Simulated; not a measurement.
# HfSc2O3: what a guessed cell relaxes into

Aim: relax a trial structure of HfSc2O3 and see where it ends.

Program: an electronic-structure code. Level of theory: DFT PBE, scalar-relativistic, plane waves, PAW. These are calculated values, not measurements.

1 further run of the same task is left out (it didn't finish).

## Step 1: The starting structure

Symmetry: P-4m2, No. 115, tetragonal system. Conventional cell: a = 3.375 Å, b = 3.375 Å, c = 7.435 Å, α = 90.00°, β = 90.00°, γ = 90.00°. Around Hf (site symmetry -4m2) lie 4 O at 2.39 Å and 4 Sc at 2.61 Å. Sc (site symmetry 2mm) has 7 O at 2.54 to 2.61 Å and 2 Hf at 2.61 Å in its first shell of neighbours. O (site symmetry 2mm) has 5 Sc at 2.54 to 2.59 Å in its first shell of neighbours. O (site symmetry -4m2) is surrounded by 4 Hf at 2.39 Å and 4 Sc at 2.61 Å.

Coordinates:

```cif
data_structure
_symmetry_space_group_name_H-M 'P 1'
_symmetry_Int_Tables_number 1
_cell_length_a 3.3750
_cell_length_b 3.3750
_cell_length_c 7.4354
_cell_angle_alpha 90.000
_cell_angle_beta 90.000
_cell_angle_gamma 90.000
_cell_volume 84.69
loop_
_atom_site_label
_atom_site_type_symbol
_atom_site_fract_x
_atom_site_fract_y
_atom_site_fract_z
_atom_site_occupancy
Hf1 Hf 0.00000 0.00000 0.00000 1
Sc1 Sc 0.00000 0.50000 0.73150 1
Sc2 Sc 0.50000 0.00000 0.26850 1
O1 O 0.00000 0.50000 0.38350 1
O2 O 0.50000 0.00000 0.61650 1
O3 O 0.50000 0.50000 0.00000 1
```

A structure generator made this guess: species swapped into a database cell of Ti2CuSb3 (P-4m2, No. 115), with Sc on the Ti sites, Hf on the Cu sites and O on the Sb sites. Lengths come from tabulated atomic sizes and are only a guess.

## Step 2: A first look at the guess

File input.yaml:

```yaml
crystal:
  lattice:
    - [3.37495919, 0.0, 0.0]
    - [0.0, 3.37495919, 0.0]
    - [0.0, 0.0, 7.43535196]
  atoms:
    - { symbol: Hf, position: [0.0, 0.0, 0.0] }
    - { symbol: Sc, position: [0.0, 0.5, 0.73150003] }
    - { symbol: Sc, position: [0.5, 0.0, 0.26849997] }
    - { symbol: O, position: [0.0, 0.5, 0.38350001] }
    - { symbol: O, position: [0.5, 0.0, 0.61649999] }
    - { symbol: O, position: [0.5, 0.5, 0.0] }
basis:
  ecutwfc: 420
kpoints:
  mp_grid: { grid: [6, 6, 4] }
hamiltonian:
  xc: pbe
scf:
  occupations: { method: gaussian, width: 0.1 }
  lower_state_search: "off"
output:
  forces: true
  stress: true
  eigenvalues: true
```

On the command line:

```bash
> dft run input.yaml --threads 1 --pin off --max-ram 2560MiB --backend cpu --events-out ev --progress --plain --runs-dir out
```

The program printed, cut to the lines that bear on the results:

```text
[...]
SCF converged after 10 iterations
Free energy (F): -21695.746881 eV
[...]
E sigma→0 (E₀):  -21695.730374 eV
Entropy (-TS):   -0.033014 eV (-5.502 meV/atom)
Fermi energy:    12.670895 eV
[...]
--- Forces (eV/Å), atoms counted from 1 ---
  atom   1  Hf     0.00000000     0.00000000     0.00000000
  atom   2  Sc     0.00000000     0.00000000    -7.48545599
  atom   3  Sc     0.00000000     0.00000000     7.48545599
  atom   4  O      0.00000000     0.00000000    -2.10454685
  atom   5  O      0.00000000     0.00000000     2.10454685
  atom   6  O     -0.00000000     0.00000000     0.00000000
[...]
--- Stress (GPa, compression-positive) ---
      -20.237116       0.000000       0.000000
        0.000000     -20.237116       0.000000
        0.000000       0.000000       9.143434
  P = ⅓ Tr σ = -10.4436 GPa (-104.436 kbar)
--- Band table (eV; the first three rows and the last of 30) ---
[...]
```

It took 17 s on 1 thread of Intel Xeon at 2.50GHz (Skylake/Cascade Lake), shared host; peak memory 0.4 GiB.

From the probe: pressure -10.4 GPa, largest force 7.49 eV/Å, gap on this mesh none (metal). A guess like this is first relaxed loosely on the coarse mesh.

(Part 1 of 3 ends here.)
